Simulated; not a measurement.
I need a polarisability from point charges of C2H4BBr, SMILES BrC1BC1. Use the program, Python API. Settings (for the species named): Hartree-Fock, def2-SVP basis, multiplicity 1.

```xyz
8

Br   -1.5944    1.3007   -0.9824
C     0.0257    0.4232   -0.6633
B     0.3702    0.3939    0.8911
C    -0.0251   -0.8546    0.0234
H     0.9064    0.5425   -1.3518
H     0.7623    0.9115    1.9094
H     0.7348   -1.5987   -0.1670
H    -1.0879   -1.1756    0.2848
```

The script, `c2h4bbr_field.py`:
```python
# -*- coding: utf-8 -*-
"""Response of C2H4BBr to a pair of distant point charges."""

import dft as az
import numpy as np

config = {
    "basis_set": "def2-SVP",
    "functional": "hf",
}

GEOMETRY = """
Br   -1.59440    1.30070   -0.98240
C     0.02570    0.42320   -0.66330
B     0.37020    0.39390    0.89110
C    -0.02510   -0.85460    0.02340
H     0.90640    0.54250   -1.35180
H     0.76230    0.91150    1.90940
H     0.73480   -1.59870   -0.16700
H    -1.08790   -1.17560    0.28480
"""

molecule = az.Crystal.molecule()
for line in GEOMETRY.strip().splitlines():
    symbol, *xyz = line.split()
    molecule = molecule.atom(symbol, [float(v) for v in xyz])

job = molecule.calculation()
job = job.basis(gaussian=config["basis_set"]).functional(config["functional"])
job = job.forces()
# charges +q and -q at -R and +R make a nearly even field 2 k q / R^2 at the centre
centre = np.mean([site.position_ang for site in molecule.cartesian_sites], axis=0)
field = 2 * 14.399645 * 4.0 / 40.0 ** 2


def dipole(axis, sign):
    arm = 40.0 * np.eye(3)[axis]
    pair = [{"charge": sign * 4.0, "position_ang": (centre - arm).tolist()}, {"charge": -sign * 4.0, "position_ang": (centre + arm).tolist()}]
    deck = job.input().set(az.key.basis.gaussian.point_charges, pair)
    return np.array(az.Session.from_dict(deck).plan().execute().report["charge_distribution"]["dipole_moment_e_ang"])


print(f"field {field:.4f} V/A")
alpha = np.array([(dipole(axis, 1) - dipole(axis, -1)) / (2 * field) * 14.399645 for axis in range(3)])
print("polarisability tensor (A^3)")
print(np.array2string(alpha, precision=3, suppress_small=True))
print(f"mean {np.trace(alpha) / 3:.3f} A^3 = {np.trace(alpha) / 3 / 0.14818471:.2f} bohr^3")
```

```console
$ python c2h4bbr_field.py
field 0.0720 V/A
polarisability tensor (A^3)
[[ 6.986 -0.88   1.062]
 [-0.878  6.434 -0.286]
 [ 1.061 -0.284  6.637]]
mean 6.685 A^3 = 45.12 bohr^3
```

The settings weren't tested for convergence. The geometry is a force-field or estimated start, not a minimum of this method, and the basis set is short of its limit. The field of two point charges is only nearly even. Without diffuse functions polarisabilities are unreliable, as a rule too low, and they change with the bond lengths of this unrelaxed start. Timing: 18 s on 1 thread of Intel(R) Xeon(R) Platinum 8488C (Sapphire Rapids) (shared host), peak memory 0.25 GiB.

(A comment or docstring line of the script was reworded after the run, the code is as it ran; lines on the test bed's own set-up are left out of the output.)
